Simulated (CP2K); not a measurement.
# CH2BCl2F (SMILES FB(Cl)CCl) at GFN2-xTB

Aim: the vertical ionisation energy of CH2BCl2F at GFN2-xTB, from 2 runs. 

Program for the calculation: CP2K 2026.2.

1 further run of the same task is left out (set aside as unsound or not needed).

### 1 The system as given

CH2BCl2F: 7 atoms, total charge 0, spin state singlet. As SMILES, `FB(Cl)CCl`. Geometry: relaxed at PBE0-D4/def2-TZVP. This is one conformer, not always the lowest.

Bond lengths: F1–B2 1.315 Å, B2–Cl3 1.747 Å, B2–C4 1.569 Å, C4–Cl5 1.795 Å, C4–H6 1.089 Å, C4–H7 1.087 Å. Angles: F1–B2–Cl3 118.1°, F1–B2–C4 120.1°, Cl3–B2–C4 121.8°, B2–C4–Cl5 103.6°, B2–C4–H6 113.2°, B2–C4–H7 114.4°, Cl5–C4–H6 107.3°, Cl5–C4–H7 107.4°, H6–C4–H7 110.3°.

### 2 The energy at GFN2-xTB

mol.inp

```
&GLOBAL
 PROJECT_NAME mol
 RUN_TYPE ENERGY
 PRINT_LEVEL MEDIUM
&END GLOBAL

&FORCE_EVAL
 METHOD Quickstep
 &DFT
  ! Quickstep
  &QS
   METHOD XTB
   EPS_DEFAULT 1.0E-10
   &XTB
    GFN_TYPE TBLITE
    &TBLITE
     METHOD GFN2
    &END TBLITE
    CHECK_ATOMIC_CHARGES F
   &END XTB
  &END QS
  ! cluster boundary conditions
  &POISSON
   PERIODIC NONE
   POISSON_SOLVER ANALYTIC
  &END POISSON
  &SCF
   SCF_GUESS ATOMIC
   EPS_SCF 1.0E-07
   MAX_SCF 150
   ADDED_MOS 8
   &DIAGONALIZATION
    ALGORITHM STANDARD
   &END DIAGONALIZATION
   &MIXING
    METHOD DIRECT_P_MIXING
    ALPHA 0.4
   &END MIXING
  &END SCF
  ! extra output
  &PRINT
   &MOMENTS
    PERIODIC F
    REFERENCE COM
    MAX_MOMENT 1
   &END MOMENTS
   &MO ON
    ENERGIES T
    OCCUPATION_NUMBERS T
    NDIGITS 6
    &EACH
     QS_SCF 0
    &END EACH
    ADD_LAST NUMERIC
   &END MO
   &HIRSHFELD OFF
   &END HIRSHFELD
  &END PRINT
 &END DFT
 &SUBSYS
  &CELL
   ABC 14.9 15.6 14.5
   PERIODIC NONE
  &END CELL
  &COORD
   F      1.449400    -0.768200     1.018700
   B      0.354900    -0.746900     0.290100
   Cl    -0.248500    -2.263700    -0.333500
   C     -0.356700     0.616100    -0.021200
   Cl     0.484700     1.203800    -1.493400
   H     -0.209600     1.364300     0.756900
   H     -1.413000     0.526600    -0.263300
  &END COORD
  &TOPOLOGY
   &CENTER_COORDINATES
   &END CENTER_COORDINATES
  &END TOPOLOGY
 &END SUBSYS
&END FORCE_EVAL
```

The run is started by

```bash
$ OMP_NUM_THREADS=1 cp2k.psmp -i mol.inp -o mol.out
```

What it wrote:

```text
CP2K| version string:                                       CP2K version 2026.2
[...]
 GLOBAL| Method name                                                        CP2K
[...]
 GLOBAL| Run type                                                         ENERGY
[...]
                             - Atoms:                                          7
[...]
                             - Spherical basis functions:                     32
[...]
 Number of electrons:                                                         30
[...]
  *** SCF run converged in    21 steps ***
[...]
  Fermi energy:                                                -0.31158969528181
[...]
 TB_DIPOLE| Moment [Debye]         -1.45048914       0.98601248       1.13750260
 TB_DIPOLE| Derivative [a.u.]       0.00000000       0.00000000       0.00000000
[...]
 ENERGY| Total FORCE_EVAL ( QS ) energy [hartree]            -18.292569481041156
[...]
```

Wall time 0.99 s (1 thread of AMD EPYC 7R32 (Zen 2), shared host); peak memory 0.19 GiB.

### 3 The doublet cation, same level

gas.inp

```
&GLOBAL
 PROJECT gas
 RUN_TYPE ENERGY
 PRINT_LEVEL MEDIUM
&END

&FORCE_EVAL
 METHOD Quickstep
 &DFT
  CHARGE 1
  MULTIPLICITY 2
  LSD T
  &QS
   METHOD XTB
   EPS_DEFAULT 1.0E-10
   &XTB
    GFN_TYPE TBLITE
    &TBLITE
     METHOD GFN2
    &END
    CHECK_ATOMIC_CHARGES F
   &END
  &END
  &POISSON
   PERIODIC NONE
   POISSON_SOLVER ANALYTIC
  &END
  &SCF
   SCF_GUESS ATOMIC
   EPS_SCF 1.0E-07
   MAX_SCF 150
   ADDED_MOS 8
   &DIAGONALIZATION
    ALGORITHM STANDARD
   &END
   &MIXING
    METHOD DIRECT_P_MIXING
    ALPHA 0.4
   &END
   &SMEAR ON
    METHOD FERMI_DIRAC
    ELECTRONIC_TEMPERATURE [K] 300
    FIXED_MAGNETIC_MOMENT 1.0
   &END
  &END
  &PRINT
   &MOMENTS
    PERIODIC F
    REFERENCE COM
    MAX_MOMENT 1
   &END
   &MO ON
    ENERGIES T
    OCCUPATION_NUMBERS T
    NDIGITS 6
    &EACH
     QS_SCF 0
    &END
    ADD_LAST NUMERIC
   &END
   &HIRSHFELD OFF
   &END
  &END
 &END
 &SUBSYS
  &CELL
   ABC 14.9 15.6 14.5
   PERIODIC NONE
  &END
  &COORD
   F      1.449400    -0.768200     1.018700
   B      0.354900    -0.746900     0.290100
   Cl    -0.248500    -2.263700    -0.333500
   C     -0.356700     0.616100    -0.021200
   Cl     0.484700     1.203800    -1.493400
   H     -0.209600     1.364300     0.756900
   H     -1.413000     0.526600    -0.263300
  &END
  &TOPOLOGY
   &CENTER_COORDINATES
   &END
  &END
 &END
&END
```

The run is started by

```bash
$ OMP_NUM_THREADS=1 cp2k.psmp gas.inp > gas.out
```

What it wrote:

```text
CP2K| version string:                                       CP2K version 2026.2
[...]
 GLOBAL| Method name                                                        CP2K
[...]
 GLOBAL| Run type                                                         ENERGY
[...]
                             - Atoms:                                          7
[...]
                             - Spherical basis functions:                     32
[...]
 Number of electrons:                                                         15
[...]
  *** SCF run converged in    34 steps ***
[...]
  Fermi energy:                                                -0.58772396165004
[...]
 TB_DIPOLE| Moment [Debye]         -2.45764421       2.18677281       0.38684472
 TB_DIPOLE| Derivative [a.u.]       0.00000000       0.00000000       0.00000000
[...]
 ENERGY| Total FORCE_EVAL ( QS ) energy [hartree]            -17.756885346824195
[...]
```

Run time: 1.1 s. Hardware: 1 thread of AMD EPYC 7R32 (Zen 2), shared host; peak memory 0.19 GiB.

### 4 Summary of results

Level: GFN2-xTB.

| quantity | value |
| --- | --- |
| singlet CH2BCl2F: total energy | -18.29257 Eh |
| singlet CH2BCl2F: dipole moment (from atomic charges alone) | 2.09 D |
| singlet CH2BCl2F: HOMO energy | -11.62 eV |
| singlet CH2BCl2F: LUMO energy | -7.58 eV |
| singlet CH2BCl2F: HOMO–LUMO gap | 4.04 eV |
| singlet CH2BCl2F: dispersion energy | -11.09 kJ/mol |
| doublet cation: total energy | -17.75689 Eh |
| doublet cation: HOMO energy (highest over α and β) | -17.79 eV |
| doublet cation: LUMO energy (lowest over α and β) | -17.55 eV |
| doublet cation: dispersion energy | -9.87 kJ/mol |
| vertical ionisation energy (to the doublet cation) | 14.577 eV |

Removing an electron at fixed nuclei costs 14.58 eV (1406 kJ/mol). xTB total energies overstate such differences by several eV unless an empirical shift is taken off; none is applied here. The dipole (singlet CH2BCl2F) comes from point charges on the atoms alone, without atomic dipoles, so it is partial.
